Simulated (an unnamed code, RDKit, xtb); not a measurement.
# C6H10F+: which of the isomers drawn lies lowest?

A sample of isomers of C6H10F+ (charge +1) is drawn. Aim: find which of them has the lowest free energy at 298.15 K, then its properties. The sample is small against all isomers, and the most stable one of this formula need not be in it.

The funnel: GFN2-xTB relaxations, single points with a density functional, relaxations at B3LYP-D3(BJ)/def2-SVP, harmonic vibrations (at GFN2-xTB), and a last energy at a higher level. All values are calculated.

### 1 Drawing up candidates

Isomers were taken from a list of plausible structures; this is a sample, not all of them. That gives 14 candidates.

```csv
label,SMILES,spin
c138,C=C[CH+]CCCF,singlet
c145,C/C=C\[C+](C)CF,singlet
c243,C[C+](C)[C@@H]1C[C@@H]1F,singlet
c275,C[C+](CF)C1CC1,singlet
c386,C=C[C+](C)[C@H](C)F,singlet
c421,C[C+]1CCC[C@@H]1F,singlet
c494,C/C=C/[C+](C)CF,singlet
c538,FC[C+]1CCCC1,singlet
c705,C=C[C+](CC)CF,singlet
c723,CC[C+](C)/C=C/F,singlet
c725,C=C([CH+]CC)CF,singlet
c825,CC/C=C/[C+](C)F,singlet
c980,C[C+](C)C1(F)CC1,singlet
c992,C[C+](C)/C=C/CF,singlet
```

Candidates are built by distance geometry, with a force field where one applies, in up to four conformers (letters a to d).

### 2 First filter: tight binding

All 39 starts are relaxed the same way. One of them, c138c (taken from a list of plausible isomers, embedded by distance geometry and MMFF94), in full:

Input file start.xyz:

```xyz
17
c138c
C     -3.648232    -1.835928     2.031250
C     -2.378612    -1.589440     2.346570
C     -1.312080    -1.461969     1.322823
C     -1.470775    -1.738632    -0.187089
C     -1.945884    -0.462841    -0.891621
C     -0.961966     0.671052    -0.806461
F      0.211968     0.311716    -1.407539
H     -4.005889    -1.994873     1.057441
H     -4.397261    -1.910028     2.860277
H     -2.075070    -1.424306     3.349864
H     -0.290607    -1.241367     1.706824
H     -2.186275    -2.564032    -0.345999
H     -0.472545    -2.008621    -0.591448
H     -2.088600    -0.738143    -1.909032
H     -2.943643    -0.142749    -0.540693
H     -0.746804     0.991089     0.217287
H     -1.318230     1.581927    -1.347197
```

Command:

```
xtb start.xyz --gfn 2 --opt --chrg 1
```

The log of the run, shortened:

```text
* xtb version 6.7.1
[...]
          :  # basis functions                  38          :
[...]
          :  # electrons                        40          :
[...]
          :  Hamiltonian                  GFN2-xTB          :
[...]
          :  net charge                          1          :
          :  unpaired electrons                  0          :
[...]
   *** convergence criteria satisfied after 12 iterations ***
[...]
   *** GEOMETRY OPTIMIZATION CONVERGED AFTER 41 ITERATIONS ***
[...]
   *** convergence criteria satisfied after 3 iterations ***
[...]
         ::                     SUMMARY                     ::
         :::::::::::::::::::::::::::::::::::::::::::::::::::::
         :: total energy             -22.151472026449 Eh    ::
         :: gradient norm              0.000693981817 Eh/a0 ::
         :: HOMO-LUMO gap              1.080735641057 eV    ::
         ::.................................................::
         :: SCC energy               -22.451465795016 Eh    ::
         :: -> isotropic ES            0.108639332225 Eh    ::
         :: -> anisotropic ES         -0.017823578788 Eh    ::
         :: -> anisotropic XC          0.013380694935 Eh    ::
         :: -> dispersion             -0.008332238107 Eh    ::
         :: repulsion energy           0.299993768567 Eh    ::
         :: add. restraining           0.000000000000 Eh    ::
         :: total charge               1.000000000000 e     ::
         :::::::::::::::::::::::::::::::::::::::::::::::::::::
[...]
        20        2.0000           -0.5915486             -16.0969 (HOMO)
        21                         -0.5518323             -15.0161 (LUMO)
[...]
     #   Z          covCN         q      C6AA      α(0)
     1   6 C        2.840    -0.007    28.179     8.699
     2   6 C        2.888    -0.005    28.145     8.698
     3   6 C        2.895     0.069    26.461     8.434
     4   6 C        3.803    -0.068    21.801     6.647
     5   6 C        3.802    -0.076    21.957     6.671
     6   6 C        3.608     0.094    19.520     6.382
     7   9 F        0.785    -0.240    11.653     4.032
     8   1 H        0.926     0.125     1.573     1.962
     9   1 H        0.926     0.141     1.454     1.885
    10   1 H        0.925     0.128     1.547     1.945
    11   1 H        0.925     0.134     1.508     1.920
    12   1 H        0.924     0.128     1.550     1.947
    13   1 H        0.921     0.217     1.018     1.578
    14   1 H        0.924     0.104     1.747     2.067
[...]
     #   Z sym  total        # sym  WBO       # sym  WBO       # sym  WBO
 ---------------------------------------------------------------------------
     1   6 C    3.869 --     2 C    1.669     9 H    0.962     8 H    0.958
                             3 C    0.135
     2   6 C    3.981 --     1 C    1.669     3 C    1.336    10 H    0.934
     3   6 C    3.873 --     2 C    1.336     4 C    1.243    11 H    0.948
                             1 C    0.135
     4   6 C    3.988 --     3 C    1.243     5 C    0.967    12 H    0.911
                            13 H    0.772
     5   6 C    3.981 --     6 C    1.007    15 H    0.968     4 C    0.967
                            14 H    0.959
     6   6 C    3.890 --     5 C    1.007    16 H    0.962    17 H    0.960
                             7 F    0.940
     7   9 F    1.021 --     6 C    0.940
     8   1 H    0.984 --     1 C    0.958
[...]
molecular dipole:
                 x           y           z       tot (Debye)
 q only:       -4.741      -2.239       2.055
   full:       -4.772      -2.168       2.124      14.374
molecular quadrupole (traceless):
[...]
          | TOTAL ENERGY              -22.151472026449 Eh   |
          | GRADIENT NORM               0.000693981817 Eh/α |
          | HOMO-LUMO GAP               1.080735641057 eV   |
           -------------------------------------------------
[...]
```

### 3 The minima found

39 of the 39 relaxations converged; 6 ended on a minimum already found. 33 distinct structures remain, the lowest 22 here:

```csv
label,start,SMILES after,spin,energy (kcal/mol)
c421b,drawn,C[C+]1CCC[C@@H]1F,singlet,0.0
c538b,drawn,FC[C+]1CCCC1,singlet,0.8
c243a,drawn,C[C+](C)[C@@H]1C[C@@H]1F,singlet,9.0
c992a,drawn,C[C+](C)/C=C/CF,singlet,11.0
c494c,drawn,C/C=C/[C+](C)CF,singlet,11.1
c825c,drawn,CC/C=C/[C+](C)F,singlet,11.1
c980a,drawn,C[C+](C)C1(F)CC1,singlet,11.2
c494b,drawn,C/C=C/[C+](C)CF,singlet,11.6
c494a,drawn,C/C=C/[C+](C)CF,singlet,12.1
c992b,drawn,C[C+](C)/C=C/CF,singlet,12.8
c825a,drawn,CC/C=C/[C+](C)F,singlet,12.9
c825b,drawn,CC/C=C/[C+](C)F,singlet,13.0
c275c,drawn,C[C+](CF)C1CC1,singlet,14.7
c275a,drawn,C[C+](CF)C1CC1,singlet,14.8
c145d,drawn,C/C=C\[C+](C)CF,singlet,15.5
c145a,drawn,C/C=C\[C+](C)CF,singlet,15.7
c145c,drawn,C/C=C\[C+](C)CF,singlet,16.1
c723b,drawn,CC[C+](C)/C=C/F,singlet,16.2
c723a,drawn,CC[C+](C)/C=C/F,singlet,16.3
c386b,drawn,C=C[C+](C)[C@H](C)F,singlet,24.3
c386c,drawn,C=C[C+](C)[C@H](C)F,singlet,24.5
c386a,drawn,C=C[C+](C)[C@H](C)F,singlet,24.8
```

### 4 Screening with a density functional

A choice of the minima (the low ones first, few conformers of a pattern, up to a cap) and the lowest that fell apart get a single point at r2SCAN-D4/def2-SVP on the tight-binding geometry, and one at HF/STO-3G for comparison. The lowest singlets are also tried as triplets at the same geometry (label ending in t). Within 30 kcal/mol but not screened, among others: c494a, c825b, c145c, c386b, c386c, c386a, c705c, c705d, c705b, c705a. The first, c421b:

Input file input.yaml:

```yaml
basis:
  gaussian:
    orbitals: def2-SVP
crystal:
  periodic: [false, false, false]
  atoms:
    - {symbol: C, position_ang: [-1.855286, -0.416497, 2.524810]}
    - {symbol: C, position_ang: [-0.639290, -0.371925, 1.765254]}
    - {symbol: C, position_ang: [0.703288, -0.159248, 2.264725]}
    - {symbol: C, position_ang: [1.630185, -0.131959, 1.041067]}
    - {symbol: C, position_ang: [0.698807, 0.274774, -0.105689]}
    - {symbol: C, position_ang: [-0.599400, -0.446092, 0.288885]}
    - {symbol: F, position_ang: [-1.736349, -0.017303, -0.311735]}
    - {symbol: H, position_ang: [-2.516430, 0.391334, 2.173641]}
    - {symbol: H, position_ang: [-2.443707, -1.305078, 2.263896]}
    - {symbol: H, position_ang: [-1.710381, -0.353589, 3.600265]}
    - {symbol: H, position_ang: [0.694939, 0.821140, 2.768017]}
    - {symbol: H, position_ang: [0.995797, -0.850444, 3.062752]}
    - {symbol: H, position_ang: [2.038954, -1.126526, 0.858470]}
    - {symbol: H, position_ang: [2.461819, 0.556509, 1.163615]}
    - {symbol: H, position_ang: [1.059160, -0.028977, -1.084698]}
    - {symbol: H, position_ang: [0.523498, 1.351435, -0.121025]}
    - {symbol: H, position_ang: [-0.490696, -1.521416, 0.035450]}
total_charge: 1
hamiltonian:
  xc: {name: r2SCAN}
  dispersion: d4
scf:
  lower_state_search: "off"
output:
  orbitals: {seedname: orbitals}
```

Command:

```
dft run input.yaml --threads 2 --pin off --max-ram 5220MiB --events-out events.jsonl --progress --plain --runs-dir runs
```

The log of the run, shortened:

```text
Warning: RAYON_NUM_THREADS=2 ignored (pool sized by the plan → 2); use --threads N
Functional definition: r2SCAN
  name "r2SCAN"
[...]
1676 factors; their error is unknown
[...]
mean field -9081.98599375 eV, -333.7568292792 hartree, gradient 3.9e-6 eV, S^2 0.000000; 0 other end points of the search recorded, 0 dependent functions left out
reference -9081.98600400 eV, -333.7568296557 hartree; 27, 27 occupied and 121, 121 virtual orbitals, 1676 factors
Total energy: -9082.07377338 eV, -333.7600551210 hartree
Checks for a lower state left out: stability, starts, cluster_reference, orbital_swaps, neighbouring_geometries, increment
```

Run time: 4.2 s. Hardware: 2 threads of Intel Xeon at 2.70GHz, shared host; peak memory 0.2 GiB.

Relative energies in kcal/mol, each column from its lowest structure that stays in one piece:

```csv
label,SMILES,spin,GFN2-xTB,HF/STO-3G,r2SCAN-D4/def2-SVP
c825c,CC/C=C/[C+](C)F,singlet,11.1,9.9,0.0
c825a,CC/C=C/[C+](C)F,singlet,12.9,12.3,1.7
c421b,C[C+]1CCC[C@@H]1F,singlet,0.0,0.0,4.7
c494c,C/C=C/[C+](C)CF,singlet,11.1,23.7,6.1
c494b,C/C=C/[C+](C)CF,singlet,11.6,23.9,6.7
c723a,CC[C+](C)/C=C/F,singlet,16.3,15.8,6.9
c992a,C[C+](C)/C=C/CF,singlet,11.0,24.2,7.0
c723b,CC[C+](C)/C=C/F,singlet,16.2,15.8,7.1
c538b,FC[C+]1CCCC1,singlet,0.8,2.7,7.8
c992b,C[C+](C)/C=C/CF,singlet,12.8,26.3,11.2
c980a,C[C+](C)C1(F)CC1,singlet,11.2,28.7,11.5
c243a,C[C+](C)[C@@H]1C[C@@H]1F,singlet,9.0,25.5,11.7
c145a,C/C=C\[C+](C)CF,singlet,15.7,30.6,12.3
c145d,C/C=C\[C+](C)CF,singlet,15.5,32.6,13.0
c275c,C[C+](CF)C1CC1,singlet,14.7,31.8,16.0
c275a,C[C+](CF)C1CC1,singlet,14.8,32.4,16.0
c825ct,CC/C=C/[C+](C)F,triplet,–,–,62.3
c421bt,C[C+]1CCC[C@@H]1F,triplet,–,–,87.1
```

Measured from c825c, GFN2-xTB misplaces c538b by 18 kcal/mol against r2SCAN-D4/def2-SVP, so minima dropped on its energies alone could hide the lowest isomer.

### 5 Third filter: density-functional geometries

6 candidates are relaxed at B3LYP-D3(BJ)/def2-SVP (chosen among the lowest in one piece, one conformer a pattern). The first, c825c:

Input file input.yaml:

```yaml
crystal:
  periodic: [false, false, false]
  atoms:
    - {symbol: C, position_ang: [-1.548434, -2.913637, -0.055661]}
    - {symbol: C, position_ang: [-1.526926, -1.428372, 0.280793]}
    - {symbol: C, position_ang: [-0.379133, -0.982297, 1.045523]}
    - {symbol: C, position_ang: [-0.338091, 0.179314, 1.788698]}
    - {symbol: C, position_ang: [0.784731, 0.576993, 2.497380]}
    - {symbol: C, position_ang: [0.919013, 1.778230, 3.303802]}
    - {symbol: F, position_ang: [1.845747, -0.192694, 2.459744]}
    - {symbol: H, position_ang: [-1.656210, -3.504475, 0.850947]}
    - {symbol: H, position_ang: [-0.635782, -3.221778, -0.559241]}
    - {symbol: H, position_ang: [-2.388643, -3.135986, -0.706624]}
    - {symbol: H, position_ang: [-1.474036, -0.868335, -0.670390]}
    - {symbol: H, position_ang: [-2.465751, -1.094777, 0.736252]}
    - {symbol: H, position_ang: [0.508103, -1.609122, 1.019519]}
    - {symbol: H, position_ang: [-1.207122, 0.820396, 1.839243]}
    - {symbol: H, position_ang: [1.182626, 1.505787, 4.332569]}
    - {symbol: H, position_ang: [0.022877, 2.390829, 3.296287]}
    - {symbol: H, position_ang: [1.779113, 2.360240, 2.953195]}
basis:
  gaussian:
    orbitals: def2-SVP
total_charge: 1
hamiltonian:
  xc: {name: B3LYP}
  dispersion: d3bj
magnetization:
  spin_polarized: false
  initial_magnetization: 0
relax:
  f_tol: 0.006
scf:
  lower_state_search: off
```

Command:

```
dft run input.yaml --threads 2 --pin off --max-ram 5220MiB --events-out events.jsonl --progress --plain --runs-dir runs
```

The log of the run:

```text
Warning: RAYON_NUM_THREADS=2 ignored (pool sized by the plan → 2); use --threads N
The last accepted step is kept in runs//last_step.txt (removed where the run ends without a failure and the disk answers)
Functional definition: B3LYP
  name "B3LYP"
  parameter a0 = 0.2
  parameter ax = 0.72
  parameter ac = 0.81
  exchange = (1 - a0 - ax)*slater_x + ax*b88_x + a0*exact_x
  correlation = (1 - ac)*vwn_rpa_c + ac*lyp_c
these checks for a lower state are left out or cut short: stability, starts, cluster_reference, orbital_swaps, neighbouring_geometries, increment
1690 factors; integrals over basis functions are off by at most 2.7e-4 eV
mean field evaluation 1: about -9073.2226 eV, gradient 7.7e1 eV
mean field evaluation 2: about -9068.9347 eV, gradient 8.6e1 eV
mean field evaluation 4: about -9087.4236 eV, gradient 5.6e0 eV
mean field evaluation 8: about -9087.5354 eV, gradient 3.6e-1 eV
mean field evaluation 16: about -9087.5357 eV, gradient 9.8e-5 eV
mean field -9087.53569711 eV, -333.9607771157 hartree, gradient 7.5e-6 eV, S^2 0.000000; 0 other end points of the search recorded, 0 dependent functions left out
the calculation of the forces begins
reference -9087.53600068 eV, -333.9607882718 hartree; 27, 27 occupied and 121, 121 virtual orbitals, 1690 factors
relax step   1: F+E_penalty+E_count = -9088.10996634 eV  Δ(F+E_penalty+E_count) = +0.000e0 eV  max|allowed force component| = 6.292e-1 eV/Å  Δτ_max = 0.0000 Å  (17 SCF iters, accepted)
these checks for a lower state are left out or cut short: stability, starts, cluster_reference, orbital_swaps, neighbouring_geometries, increment
1690 factors; integrals over basis functions are off by at most 2.8e-4 eV
mean field -9087.58449693 eV, -333.9625704761 hartree, gradient 1.3e-6 eV, S^2 0.000000; 0 other end points of the search recorded, 0 dependent functions left out
the calculation of the forces begins
reference -9087.58480209 eV, -333.9625816906 hartree; 27, 27 occupied and 121, 121 virtual orbitals, 1690 factors
relax step   2: F+E_penalty+E_count = -9088.15603073 eV  Δ(F+E_penalty+E_count) = -4.606e-2 eV  max|allowed force component| = 2.978e-1 eV/Å  Δτ_max = 0.0533 Å  (21 SCF iters, accepted)
these checks for a lower state are left out or cut short: stability, starts, cluster_reference, orbital_swaps, neighbouring_geometries, increment
1690 factors; integrals over basis functions are off by at most 2.9e-4 eV
mean field evaluation 32: about -9087.5932 eV, gradient 1.8e-4 eV
mean field -9087.59323942 eV, -333.9628917569 hartree, gradient 1.2e-6 eV, S^2 0.000000; 0 other end points of the search recorded, 0 dependent functions left out
the calculation of the forces begins
reference -9087.59354553 eV, -333.9629030062 hartree; 27, 27 occupied and 121, 121 virtual orbitals, 1690 factors
relax step   3: F+E_penalty+E_count = -9088.16326248 eV  Δ(F+E_penalty+E_count) = -7.232e-3 eV  max|allowed force component| = 1.998e-1 eV/Å  Δτ_max = 0.0578 Å  (20 SCF iters, accepted)
[... from here on, the SCF cycles and remarks between the steps are left out ...]
relax step   4: F+E_penalty+E_count = -9088.17053057 eV  Δ(F+E_penalty+E_count) = -7.268e-3 eV  max|allowed force component| = 3.397e-1 eV/Å  Δτ_max = 0.2000 Å  (19 SCF iters, accepted)
relax step   5: F+E_penalty+E_count = -9088.17543935 eV  Δ(F+E_penalty+E_count) = -4.909e-3 eV  max|allowed force component| = 1.182e-1 eV/Å  Δτ_max = 0.0720 Å  (20 SCF iters, accepted)
relax step   6: F+E_penalty+E_count = -9088.17323579 eV  Δ(F+E_penalty+E_count) = +2.204e-3 eV  max|allowed force component| = 2.231e-1 eV/Å  Δτ_max = 0.1088 Å  (20 SCF iters, rejected (line search))
relax step   7: F+E_penalty+E_count = -9088.18218195 eV  Δ(F+E_penalty+E_count) = -6.743e-3 eV  max|allowed force component| = 9.068e-2 eV/Å  Δτ_max = 0.0526 Å  (20 SCF iters, accepted)
relax step   8: F+E_penalty+E_count = -9088.18386932 eV  Δ(F+E_penalty+E_count) = -1.687e-3 eV  max|allowed force component| = 1.208e-1 eV/Å  Δτ_max = 0.0576 Å  (20 SCF iters, accepted)
relax step   9: F+E_penalty+E_count = -9088.18513550 eV  Δ(F+E_penalty+E_count) = -1.266e-3 eV  max|allowed force component| = 7.673e-2 eV/Å  Δτ_max = 0.0432 Å  (20 SCF iters, accepted)
relax step  10: F+E_penalty+E_count = -9088.18604946 eV  Δ(F+E_penalty+E_count) = -9.140e-4 eV  max|allowed force component| = 4.440e-2 eV/Å  Δτ_max = 0.0588 Å  (20 SCF iters, accepted)
relax step  11: F+E_penalty+E_count = -9088.18636594 eV  Δ(F+E_penalty+E_count) = -3.165e-4 eV  max|allowed force component| = 3.931e-2 eV/Å  Δτ_max = 0.0265 Å  (21 SCF iters, accepted)
relax step  12: F+E_penalty+E_count = -9088.18652344 eV  Δ(F+E_penalty+E_count) = -1.575e-4 eV  max|allowed force component| = 2.325e-2 eV/Å  Δτ_max = 0.0167 Å  (22 SCF iters, accepted)
relax step  13: F+E_penalty+E_count = -9088.18660333 eV  Δ(F+E_penalty+E_count) = -7.989e-5 eV  max|allowed force component| = 1.062e-2 eV/Å  Δτ_max = 0.0147 Å  (22 SCF iters, accepted)
relax step  14: F+E_penalty+E_count = -9088.18661849 eV  Δ(F+E_penalty+E_count) = -1.516e-5 eV  max|allowed force component| = 6.575e-3 eV/Å  Δτ_max = 0.0029 Å  (14 SCF iters, accepted)
these checks for a lower state are left out or cut short: stability, starts, cluster_reference, orbital_swaps, neighbouring_geometries, increment
1690 factors; integrals over basis functions are off by at most 3.0e-4 eV
mean field -9087.61428979 eV, -333.9636653434 hartree, gradient 1.7e-6 eV, S^2 0.000000; 0 other end points of the search recorded, 0 dependent functions left out
the calculation of the forces begins
reference -9087.61459194 eV, -333.9636764475 hartree; 27, 27 occupied and 121, 121 virtual orbitals, 1690 factors
relax step  15: F+E_penalty+E_count = -9088.18662328 eV  Δ(F+E_penalty+E_count) = -4.790e-6 eV  max|allowed force component| = 3.306e-3 eV/Å  Δτ_max = 0.0025 Å  (13 SCF iters, accepted)
Total energy: -9088.18692544 eV, -333.9847093155 hartree
Atom 0 at    -1.608545    -2.901635     0.167712 Å, force    -0.000708    -0.003011     0.000720 eV/Å
Atom 1 at    -1.460552    -1.364955     0.070381 Å, force     0.000919     0.002184     0.000881 eV/Å
Atom 2 at    -0.310714    -0.857456     0.826470 Å, force    -0.003013     0.000447     0.000181 eV/Å
Atom 3 at    -0.353227     0.168196     1.750545 Å, force     0.003306    -0.001325     0.001013 eV/Å
Atom 4 at     0.793585     0.598156     2.425379 Å, force    -0.003170     0.002199    -0.001324 eV/Å
Atom 5 at     0.874287     1.669132     3.422364 Å, force     0.000335    -0.000953     0.003002 eV/Å
Atom 6 at     1.921460     0.006133     2.165875 Å, force     0.002054    -0.001839     0.000096 eV/Å
Atom 7 at    -1.837941    -3.208730     1.198110 Å, force     0.000416     0.000270    -0.000906 eV/Å
Atom 8 at    -0.693671    -3.417783    -0.159797 Å, force    -0.000034     0.000106    -0.000152 eV/Å
Atom 9 at    -2.434753    -3.222829    -0.481189 Å, force     0.000654     0.000673     0.000656 eV/Å
Atom 10 at    -1.244374    -1.117152    -0.992196 Å, force    -0.000186     0.000077    -0.001888 eV/Å
Atom 11 at    -2.387761    -0.841853     0.346829 Å, force    -0.000873     0.000495     0.000259 eV/Å
Atom 12 at     0.657477    -1.340175     0.638193 Å, force     0.002004    -0.001029    -0.000191 eV/Å
Atom 13 at    -1.292060     0.676241     1.981866 Å, force    -0.001199     0.000825    -0.000464 eV/Å
Atom 14 at     1.281773     1.252248     4.362671 Å, force     0.000022     0.001123    -0.001177 eV/Å
Atom 15 at    -0.096363     2.143516     3.604726 Å, force     0.000344    -0.000123    -0.000085 eV/Å
Atom 16 at     1.613461     2.419261     3.084098 Å, force    -0.000872    -0.000119    -0.000622 eV/Å
Dipole moment:    -0.091831     0.367283     0.161530 e Å
Checks for a lower state left out: stability, starts, cluster_reference, orbital_swaps, neighbouring_geometries, increment
```

Wall time 80 s (2 threads of Intel Xeon at 2.70GHz, shared host); peak memory 0.38 GiB.

Energy change by step (eV): 0.0000, -0.0461, -0.0533, -0.0606, -0.0655, -0.0633, -0.0722, -0.0739, -0.0752, -0.0761, -0.0764, -0.0766, -0.0766, -0.0767, -0.0767.

After the run. Bond lengths: C1–C2 1.547 Å, C2–C3 1.467 Å, C3–C4 1.381 Å, C4–C5 1.398 Å, C5–C6 1.465 Å, C5–F7 1.300 Å, C1–H8 1.099 Å, C1–H9 1.100 Å, C1–H10 1.099 Å, C2–H11 1.112 Å, C2–H12 1.100 Å, C3–H13 1.098 Å, C4–H14 1.092 Å, C6–H15 1.106 Å, C6–H16 1.096 Å, C6–H17 1.106 Å. Some angles: C1–C2–C3 112.7°, C2–C3–C4 125.3°, C3–C4–C5 121.7°, C4–C5–C6 126.7°, C4–C5–F7 118.4°, C6–C5–F7 114.9°, C1–C2–H11 107.5°, C1–C2–H12 112.1°, C3–C2–H11 105.2°, C3–C2–H12 111.5°.

(Part 1 of 2 ends here.)
